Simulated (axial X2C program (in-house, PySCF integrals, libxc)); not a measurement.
# BhAl: from the state search to constants

What are the state, bond length, wavenumber and bond energy of BhAl, and what does spin–orbit coupling change?

The runs use an in-house X2C program for linear molecules on PySCF integrals; all-electron X2C, Bh dyall-v3z, Al dyall-v3z.

All values are calculated.

## Step 1: The job

Contents of task.json:

```json
{"zs": [107, 13], "q": 0, "bas": ["dyall-v3z", "dyall-v3z"], "levels": ["PBE0", "HF", "B97-3", "PW91"], "cc": false, "r0": 2.67, "npts": 10, "nst": 2, "ntry": 6}
```

Keys: zs atomic numbers; q charge; bas basis sets; levels methods (HF also brings MP2); cc coupled cluster on or off; r0 starting distance in Å; npts points asked for on the curve; nst determinants followed; ntry starts of the search.

Started as:

```bash
$ python so2c.py task.json out
```

Spin-free means the one-electron spin-free X2C Hamiltonian; two-component (2c) means X2C with spin–orbit coupling and atomic mean-field two-electron Coulomb and Gaunt terms. Basis: Bh dyall-v3z contracted to [14s16p12d9f2g], Al dyall-v3z contracted to [8s8p2d1f]; Gaussian nuclei, density fitting. Masses: Bh 270.000 u, Al 26.982 u.

Notation: σ, π±, δ± give the projection m of an orbital's angular momentum (0, ±1, ±2), α and β its spin, Λ and M_S the sums; ω is the projection of a spinor's total angular momentum and Ω the sum. Logs are in hartree.

The results follow Hamiltonian by Hamiltonian and level by level.

## Step 2: Which state to follow

PBE0 moves the distance from 2.670 Å to 2.528 Å and compares determinants there.

Spin-free determinants:

```json
{"ΔE (eV)": "0.00", "state": "M_S = 2, Λ = 1", "open shells": "beyond closed shells: σα, π+α, π+β, π-α, δ+α, δ-α"}
{"ΔE (eV)": "0.16", "state": "M_S = 2, Λ = 0", "open shells": "beyond closed shells: π+α, π-α, δ+α, δ-α"}
{"ΔE (eV)": "0.81", "state": "M_S = 1, Λ = 1", "open shells": "beyond closed shells: σα, π+α, π+β, π-β, δ+α, δ-α"}
{"ΔE (eV)": "0.89", "state": "M_S = 1, Λ = 0", "open shells": "beyond closed shells: δ+α, δ-α"}
{"ΔE (eV)": "1.05", "state": "M_S = 3, Λ = 1", "open shells": "beyond closed shells: σα, 2 × π+α, π-α, δ+α, δ-α"}
{"ΔE (eV)": "1.05", "state": "M_S = 1, Λ = 2", "open shells": "beyond closed shells: σα, δ+α"}
{"ΔE (eV)": "1.26", "state": "M_S = 2, Λ = 0", "open shells": "beyond closed shells: 2 × σα, δ+α, δ-α"}
```

Two-component determinants:

```
ΔE (eV)  state                                           open shells
   0.00  Ω = 3                excess of +ω over −ω: ω = 1/2, ω = 5/2
   0.25  Ω = 1               excess of +ω over −ω: ω = -3/2, ω = 5/2
   0.28  Ω = 2               excess of +ω over −ω: ω = -1/2, ω = 5/2
   0.75  Ω = 4                excess of +ω over −ω: ω = 3/2, ω = 5/2
   1.40  Ω = 2  excess of +ω over −ω: 2 × ω = 1/2, ω = -3/2, ω = 5/2
```

## Step 3: PBE0, spin-free

State followed: M_S = 2, Λ = 1 (beyond closed shells: σα, π+α, π+β, π-α, δ+α, δ-α). The scan is laid around 2.528 Å, a first estimate of the minimum, and this SCF restarts from the orbitals of the search.

Output at 2.528 Å:

```text
spin-free X2C-1e  PBE0
basis functions 252  fitting functions 1249  grid points 5082
iter        total energy     max residual
   1     -41807.517668266     6.62e-06
   2     -41807.517668266     1.39e-05
converged
one-electron -56979.59450852  Coulomb 15552.46048470  exact exchange -164.66718667  xc functional -506.88951963  nuclear repulsion 291.17306186
```

Along the bond, energies from the lowest point:

```
R (Å)  E (eV)  μ (D)  HOMO (eV)  LUMO (eV)  iterations
2.376  0.1167  -0.66      -5.03      -3.08          14
2.452  0.0248  -0.56      -4.87      -2.97          13
2.528  0.0000  -0.45      -4.73      -2.88           2
2.616  0.0305  -0.32      -4.57      -2.80          15
2.705  0.1040  -0.20      -4.44      -2.73          15
2.819  0.2347  -0.09      -4.30      -2.67          15
```

Dipoles are positive if Al is the positive end.

Outer orbitals at the reference distance:

```tsv
symmetry	occupied	ε (eV)	atomic character
σα	yes	-10.52	41% Bh s, 36% Al s, 10% Bh d
σβ	yes	-9.68	51% Al s, 27% Bh s, 10% Bh d
σα	yes	-7.58	41% Bh d, 31% Bh s, 11% Al s
π-α	yes	-6.46	88% Bh d, 8% Al p, 3% Al d
π+α	yes	-6.46	88% Bh d, 8% Al p, 3% Al d
δ-α	yes	-6.40	99% Bh d
δ+α	yes	-6.40	99% Bh d
σα	yes	-5.95	41% Bh d, 23% Al p, 23% Al s
σβ	yes	-5.85	36% Bh s, 32% Al p, 16% Al s
π+β	yes	-4.73	62% Bh d, 29% Al p, 4% Bh p
π-β	no	-2.88	52% Bh d, 38% Al p, 5% Bh p
σβ	no	-2.32	57% Bh d, 18% Al p, 15% Bh s
π-α	no	-1.87	46% Bh p, 44% Al p, 7% Bh d
π+α	no	-1.87	46% Bh p, 44% Al p, 7% Bh d
```

PBE0 fields in the half plane through the axis: z from -2.4 to 4.8 Å across, distance from the axis 0.15 to 2.25 Å upwards; Bh lies at z = 0 and Al at z = 2.528 Å; the ELF is damped to zero where the density is low.

log10 density (e/bohr³). Ten even steps from ' ' (-4.03 ) to '@' (2.14 ):
```
      ........::::::::::....................      
    ....::::::::::::::::::::::::::::::::......    
  ....::::::--------------::::::::::::::::::....  
....::::------======--------------------::::::....
....::----==============------------------::::::..
..::::----==++++**++++================------::::..
..::::--==++****##****++======++**++====----::::..
..::----==++**%%@@%%**++======**####++==------::..
```

ELF. Ten even steps from ' ' (0.00 ) to '@' (0.99 ):
```
        ..................  ....::--------::      
      ..::::----::::::::::::::::==++**##**++--..  
    ..::----====--======------==**##%%@@@@%%##==..
  ..::--==============++++++++++##%%@@@@@@@@@@##--
..::----================++**++++==**%%@@@@@@@@@@**
..::--------==++++======++**==..    ::%%@@@@@@@@%%
..::--------++========--==++....****  ::@@@@@@@@%%
..::::----==++******==--==++  ####%%++  %%@@@@@@@@
```

Re = 2.525 Å, ωe = 305 cm⁻¹, ωexe = 1.62 cm⁻¹, Be = 0.1078 cm⁻¹, De = 1.37 eV, μ = -0.45 D.

## Step 4: HF, spin-free

The SCF at the reference distance of 2.528 Å:

```text
spin-free X2C-1e  HF
basis functions 252  fitting functions 1249  grid points 5082
iter        total energy     max residual
   1     -41794.629708655     1.86e+00
   2     -41794.680621981     1.19e-02
   3     -41794.684570509     9.29e-03
   4     -41794.686815732     9.61e-03
   5     -41794.688476897     9.20e-03
   6     -41794.691142183     8.73e-03
   7     -41794.693391497     7.67e-03
   8     -41794.695436181     6.45e-03
   9     -41794.696695373     4.83e-03
  10     -41794.697189293     3.25e-03
  11     -41794.697519427     2.17e-03
  12     -41794.697628311     1.31e-03
  13     -41794.697693924     8.00e-04
  14     -41794.697726061     4.27e-04
  15     -41794.697738270     2.24e-04
  16     -41794.697742622     1.33e-04
  17     -41794.697744156     6.36e-05
  18     -41794.697744727     4.08e-05
  19     -41794.697745025     3.44e-05
  20     -41794.697745238     3.80e-05
  21     -41794.697745417     3.99e-05
  22     -41794.697745529     4.01e-05
  23     -41794.697745568     3.95e-05
  24     -41794.697745587     3.92e-05
  25     -41794.697745595     3.89e-05
  26     -41794.697745601     3.88e-05
  27     -41794.697745611     3.87e-05
  28     -41794.697745615     3.86e-05
  29     -41794.697745528     3.78e-05
  30     -41794.697745410     3.72e-05
  31     -41794.697745176     3.55e-05
  32     -41794.697744417     4.37e-05
  33     -41794.697744060     3.95e-05
  34     -41794.697743670     3.83e-05
  35     -41794.697743449     3.46e-05
  36     -41794.697741627     6.13e-05
  37     -41794.697741322     4.42e-05
  38     -41794.697741157     3.48e-05
  39     -41794.697739002     6.73e-05
  40     -41794.697739059     3.88e-05
  41     -41794.697738874     3.15e-05
  42     -41794.697738312     3.66e-05
  43     -41794.697733234     1.41e-04
  44     -41794.697735396     3.35e-05
  45     -41794.697736372     5.00e-05
  46     -41794.697737460     5.62e-05
  47     -41794.697737650     4.06e-05
  48     -41794.697738131     4.30e-05
  49     -41794.697738615     4.40e-05
  50     -41794.697738841     4.12e-05
  51     -41794.697739908     5.37e-05
  52     -41794.697739960     4.06e-05
  53     -41794.697738988     4.12e-05
  54     -41794.697737215     6.30e-05
  55     -41794.697737141     4.11e-05
  56     -41794.697736938     3.47e-05
  57     -41794.697736920     3.30e-05
  58     -41794.697736745     3.26e-05
  59     -41794.697738805     7.25e-05
  60     -41794.697741216     1.01e-04
  61     -41794.697737356     1.11e-04
  62     -41794.697731452     1.88e-04
  63     -41794.697734296     3.73e-05
  64     -41794.697735106     5.31e-05
  65     -41794.697734044     4.66e-05
  66     -41794.697733545     4.65e-05
  67     -41794.697737027     1.28e-04
  68     -41794.697735615     5.37e-05
  69     -41794.697734768     5.04e-05
  70     -41794.697738384     1.25e-04
  71     -41794.697740731     8.81e-05
  72     -41794.697741219     5.14e-05
  73     -41794.697741229     4.05e-05
  74     -41794.697739979     4.70e-05
  75     -41794.697734912     1.47e-04
  76     -41794.697734255     8.37e-05
  77     -41794.697738234     1.17e-04
  78     -41794.697738349     4.08e-05
  79     -41794.697738981     4.78e-05
  80     -41794.697736206     8.20e-05
NOT converged
one-electron -56977.59806785  Coulomb 15550.59801554  exact exchange -658.87074576  xc functional 0.00000000  nuclear repulsion 291.17306186
```

No constants are quoted: only 4 points converged.

## Step 5: B97-3, spin-free

The SCF at the reference distance of 2.528 Å:

```text
spin-free X2C-1e  B97-3
basis functions 252  fitting functions 1249  grid points 5082
iter        total energy     max residual
   1     -41806.905820125     1.43e-01
   2     -41806.906828018     3.65e-03
   3     -41806.906771986     2.74e-03
   4     -41806.906877124     9.53e-04
   5     -41806.906866817     1.40e-03
   6     -41806.906896741     7.84e-05
   7     -41806.906897458     7.33e-05
   8     -41806.906897840     3.07e-05
   9     -41806.906897920     2.05e-05
  10     -41806.906897947     6.96e-06
  11     -41806.906897954     2.41e-06
  12     -41806.906897955     1.06e-06
converged
one-electron -56980.14908044  Coulomb 15553.01461200  exact exchange -177.37094460  xc functional -493.57454677  nuclear repulsion 291.17306186
```

Re = 2.536 Å, ωe = 297.8 cm⁻¹, ωexe = 1.7 cm⁻¹, Be = 0.1069 cm⁻¹, De = 1.21 eV, μ = -0.47 D.

## Step 6: PW91, spin-free

The SCF at the reference distance of 2.528 Å:

```text
spin-free X2C-1e  PW91
basis functions 252  fitting functions 1249  grid points 5082
iter        total energy     max residual
   1     -41812.317855431     6.60e-01
   2     -41812.325123988     1.00e-02
   3     -41812.313758890     2.19e-02
   4     -41812.324112689     1.07e-02
   5     -41812.325383911     6.86e-03
   6     -41812.326107833     2.71e-04
   7     -41812.326111032     2.38e-04
   8     -41812.326111639     1.83e-04
   9     -41812.326112815     2.16e-05
  10     -41812.326112843     7.25e-06
  11     -41812.326112844     1.46e-06
converged
one-electron -56978.63417352  Coulomb 15551.48752070  exact exchange 0.00000000  xc functional -676.35252189  nuclear repulsion 291.17306186
```

Re = 2.531 Å, ωe = 309 cm⁻¹, ωexe = 1.26 cm⁻¹, Be = 0.1072 cm⁻¹, De = 1.77 eV, μ = -0.13 D.

## Step 7: Correlated methods, spin-free

Correlated methods: 24 electrons correlated (frozen shells, counted by type: Bh 6 s, 5 p, 3 d, 1 f; Al 2 s, 1 p), 278 virtual spinors in MP2.

MP2: No constants are quoted: the scan has only 4 points.

## Step 8: A higher determinant, spin-free

State: M_S = 2, Λ = 0 (beyond closed shells: π+α, π-α, δ+α, δ-α).

Output at the reference distance:

```text
spin-free X2C-1e  PBE0
basis functions 252  fitting functions 1249  grid points 5082
iter        total energy     max residual
   1     -41807.511637496     4.94e-06
   2     -41807.511637497     7.49e-06
converged
one-electron -56980.20273954  Coulomb 15553.08135313  exact exchange -164.66922268  xc functional -506.89409027  nuclear repulsion 291.17306186
```

```
R (Å)  E above the lowest PBE0 point (eV)
2.376                               0.376
2.452                               0.232
2.528                               0.164
2.616                               0.154
2.705                               0.196
2.819                               0.297
```

Re = 2.585 Å, ωe = 289.8 cm⁻¹, ωexe = 1.63 cm⁻¹, Be = 0.1028 cm⁻¹, μ = -0.09 D. Te = 0.15 eV.

## Step 9: The spin-free curves together

Energy (eV) of the followed determinant, spin-free, from each level's lowest point:

```
R (Å)   PBE0     HF  MP2 (spin-contaminated)  B97-3   PW91
2.376  0.117  0.608                    0.086  0.130  0.129
2.452  0.025  0.402                    0.000  0.032  0.030
2.528  0.000    n/a                      n/a  0.000  0.000
2.616  0.031    n/a                      n/a  0.023  0.028
2.705  0.104  0.051                    0.185  0.088  0.102
2.819  0.235  0.000                    0.217  0.209  0.242
```

(Continued in part 2 of 2.)

Time and hardware: 13 timed runs behind this (inputs of 2 atoms; 2 unconverged or failed) lasted 5.7 s to 2.4 min of wall time each (median 22 s), on one thread of Arm Neoverse N1. The hosts were shared with other jobs, which can slow a run.
